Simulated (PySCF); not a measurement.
# SiH2IOF (SMILES O[SiH](F)I): levels of theory compared

Wanted: a comparison of 6 runs (HF/3-21G, HF/def2-SVP, BLYP/def2-SVP, PBE0/def2-SVP, PBE/def2-TZVP, MP2/def2-SVP) of SiH2IOF. Input form: a Python script.

The results are computed with PySCF 2.14.0.

### Step 1. Starting point

The species is SiH2IOF (6 atoms), meant as a singlet with charge 0. As SMILES, `O[SiH](F)I`. Geometry: relaxed at PBE0-D4/def2-TZVP. This is one conformer, not always the lowest.

Bond lengths: O1–Si2 1.620 Å, Si2–F3 1.588 Å, Si2–I4 2.429 Å, O1–H5 0.959 Å, Si2–H6 1.468 Å. Angles: O1–Si2–F3 111.1°, O1–Si2–I4 111.2°, F3–Si2–I4 106.5°, O1–Si2–H6 107.9°, F3–Si2–H6 108.7°, I4–Si2–H6 111.5°, Si2–O1–H5 119.6°.

### Step 2. Energy and gradient at HF/3-21G (run 1)

File calc.py:

```python
from pyscf import gto

mol = gto.M(
    atom='''
O     -1.688659     1.046719    -1.568473
Si     0.710537     0.226956     0.146643
F      0.604145     1.533135     2.846305
I      0.753056    -4.301962     0.888927
H     -3.312312     0.309915    -1.244952
H      3.012790     1.064105    -1.155756
''',
    charge=0,
    verbose=4,
    basis='3-21g',
    max_memory=1860,
    spin=0,
    unit='bohr',
)

mf = mol.RHF()
mf.conv_tol = 1e-10
mf.kernel()
if not mf.converged:
    mf = mf.newton().run(mf.mo_coeff, mf.mo_occ)

e_tot = mf.e_tot
print('E = %.10f Eh' % e_tot)
grad = mf.nuc_grad_method().kernel()
dip = mf.dip_moment()
pop, q = mf.mulliken_pop()
```

Command:

```bash
$ OMP_NUM_THREADS=1 python calc.py
```

Log:

```text
PySCF version 2.14.0

[... 60 lines left out ...]
converged SCF energy = -7349.33705947476
[... 13 lines left out ...]
Dipole moment(X, Y, Z, Debye): -0.92087,  0.03241, -0.87511
[... 73 lines left out ...]
charge of    5H =     -0.21345
```

It took 4.8 s on 1 thread of Intel Xeon at 2.70GHz, shared host; peak memory 0.14 GiB.

### Step 3. Energy and gradient at HF/def2-SVP (core potential) (run 2)

Changes to calc.py since step 2:

```diff
@@ -1 +1,2 @@
+import pyscf.grad
 from pyscf import gto
@@ -11,8 +12,8 @@
 ''',
+    unit='bohr',
+    verbose=3,
+    max_memory=1860,
     charge=0,
-    verbose=4,
-    basis='3-21g',
-    max_memory=1860,
-    spin=0,
-    unit='bohr',
+    basis='def2-svp',
+    ecp={'I': 'def2-svp'},
 )
@@ -25,5 +26,5 @@
 
-e_tot = mf.e_tot
-print('E = %.10f Eh' % e_tot)
-grad = mf.nuc_grad_method().kernel()
+e_final = mf.e_tot
+print('Final energy', e_final)
+grad = mf.Gradients().kernel()
 dip = mf.dip_moment()
```

Command:

```bash
$ OMP_NUM_THREADS=1 python calc.py
```

Log:

```text
converged SCF energy = -760.967587977617
Final energy -760.9675879776173
[... 9 lines left out ...]
Dipole moment(X, Y, Z, Debye): -0.93034, -0.25119, -0.80179
[... 89 lines left out ...]
charge of    5H =     -0.13108
```

Run time: 13 s. Hardware: 1 thread of Intel Xeon at 2.70GHz, shared host; peak memory 0.16 GiB.

Runs 3 to 4 aren't shown in full; the table further down has their settings and results.

### Step 4. Energy and gradient at PBE/def2-TZVP (core potential) (run 5)

File geometry.xyz:

```xyz
6
FH2IOSi
O     -0.893600     0.553900    -0.830000
Si     0.376000     0.120100     0.077600
F      0.319700     0.811300     1.506200
I      0.398500    -2.276500     0.470400
H     -1.752800     0.164000    -0.658800
H      1.594300     0.563100    -0.611600
```

File input.py:

```python
import pyscf.grad
from pyscf import gto, dft

system = gto.M(
    atom='geometry.xyz',
    basis='def2-tzvp',
    verbose=4,
    ecp={'I': 'def2-svp'},
    max_memory=1860,
)

calc0 = dft.RKS(system)
calc0.xc = 'pbe'
calc0.conv_tol = 1e-10
calc0.grids.level = 5
calc0.kernel()
if not calc0.converged:
    calc0 = calc0.newton().run(calc0.mo_coeff, calc0.mo_occ)

energy = calc0.e_tot
print('Final energy', energy)
grad = calc0.Gradients().kernel()
dip = calc0.dip_moment()
pop, q = calc0.mulliken_pop()
```

Command:

```bash
$ OMP_NUM_THREADS=1 python input.py
```

Log:

```text
PySCF version 2.14.0

[... 87 lines left out ...]
converged SCF energy = -763.382553294163
Final energy -763.3825532941626
[... 13 lines left out ...]
Dipole moment(X, Y, Z, Debye): -0.95957, -0.29524, -0.61802
[... 168 lines left out ...]
charge of    5H =     -0.02162
```

Run time: 1.9 min. Hardware: 1 thread of Intel Xeon at 2.70GHz, shared host; peak memory 2 GiB.

### Step 5. Energy and gradient at MP2/def2-SVP (core potential) (run 6)

File job.py:

```python
import pyscf.grad
from pyscf import gto, mp

molecule = gto.M(
    atom=[
    ('O', (-0.893600, 0.553900, -0.830000)),
    ('Si', (0.376000, 0.120100, 0.077600)),
    ('F', (0.319700, 0.811300, 1.506200)),
    ('I', (0.398500, -2.276500, 0.470400)),
    ('H', (-1.752800, 0.164000, -0.658800)),
    ('H', (1.594300, 0.563100, -0.611600)),
],
    basis='def2-svp',
    max_memory=1860,
    ecp={'I': 'def2-svp'},
    verbose=4,
)

mf = molecule.RHF()
mf.conv_tol = 1e-10
mf.kernel()
if not mf.converged:
    mf = mf.newton().run(mf.mo_coeff, mf.mo_occ)

pt = mp.MP2(mf, frozen=11).run()
etot = pt.e_tot
print('E = %.10f Eh' % etot)
grad = pt.Gradients().kernel()
mf.analyze()
```

Command:

```bash
$ OMP_NUM_THREADS=1 python job.py
```

Log:

```text
PySCF version 2.14.0

[... 64 lines left out ...]
converged SCF energy = -760.967587982581
[... 31 lines left out ...]
MO #5   energy= -6.23119617192533  occ= 2
[... 10 lines left out ...]
MO #16  energy= -2.27840089245868  occ= 2
[... 10 lines left out ...]
MO #27  energy= -0.455882043488351 occ= 2
[... 10 lines left out ...]
MO #38  energy= 0.517429867534663  occ= 0
[... 10 lines left out ...]
MO #49  energy= 0.81363602930592   occ= 0
[... 10 lines left out ...]
MO #60  energy= 1.59513962109545   occ= 0
[... 10 lines left out ...]
MO #71  energy= 3.29415326635792   occ= 0
[... 10 lines left out ...]
MO #82  energy= 56.5250363011111   occ= 0
[... 91 lines left out ...]
Dipole moment(X, Y, Z, Debye): -0.93034, -0.25119, -0.80179
```

It took 18 s on 1 thread of Intel Xeon at 2.70GHz, shared host; peak memory 0.62 GiB.

### Step 6. Overview of the runs

| run | level | core potential | integration grid | energy (Eh) | dipole moment (D) of the reference | HOMO energy (eV) | LUMO energy (eV) | wall time |
| --- | --- | --- | --- | --- | --- | --- | --- | --- |
| 1 | HF/3-21G | – | – | -7349.337059 | 1.27 | -10.67 | 3.34 | 4.8 s |
| 2 | HF/def2-SVP (core potential) | def2-svp | – | -760.967588 | 1.25 | -10.60 | 3.65 | 13 s |
| 3 | BLYP/def2-SVP (core potential) | def2-svp | 5 | -763.286283 | 1.25 | -6.46 | -0.70 | 33 s |
| 4 | PBE0/def2-SVP (core potential) | def2-svp | 5 | -763.091223 | 1.26 | -7.95 | 0.01 | 40 s |
| 5 | PBE/def2-TZVP (core potential) | def2-svp | 5 | -763.382553 | 1.18 | -6.85 | -1.09 | 1.9 min |
| 6 | MP2/def2-SVP (core potential) | def2-svp | – | -761.549641 | 1.25 | -10.60 | 3.65 | 18 s |

### Step 7. Results

| quantity | value |
| --- | --- |
| run 6: total energy | -761.54964 Eh |
| run 6: dipole moment (Hartree–Fock density) | 1.25 D |
| run 6: HOMO energy (Hartree–Fock orbitals) | -10.60 eV |
| run 6: LUMO energy (Hartree–Fock orbitals) | 3.65 eV |
| run 6: HOMO–LUMO gap (Hartree–Fock orbitals) | 14.25 eV |
| run 6: correlation energy (11 core orbitals frozen) | -582.1 mEh |
| run 6: largest force on an atom | 1.245 eV/Å |

Over runs 1, 2, 3, 4, 5 the dipole moment (its size) runs from 1.18 D (PBE/def2-TZVP) to 1.27 D (HF/3-21G). The two ends differ in method and basis and core potential. Over runs 1, 2, 3, 4, 5 the HOMO–LUMO gap runs from 5.76 eV (PBE/def2-TZVP) to 14.25 eV (HF/def2-SVP). The two ends differ in method and basis. Totals of different functionals can't be ranked against each other. Some runs of one species differ in core potentials or relativity; totals across that change don't compare. In run 1 relativity is left out where basis or elements ask for it. All runs together took 3.7 min, the longest 1.9 min.
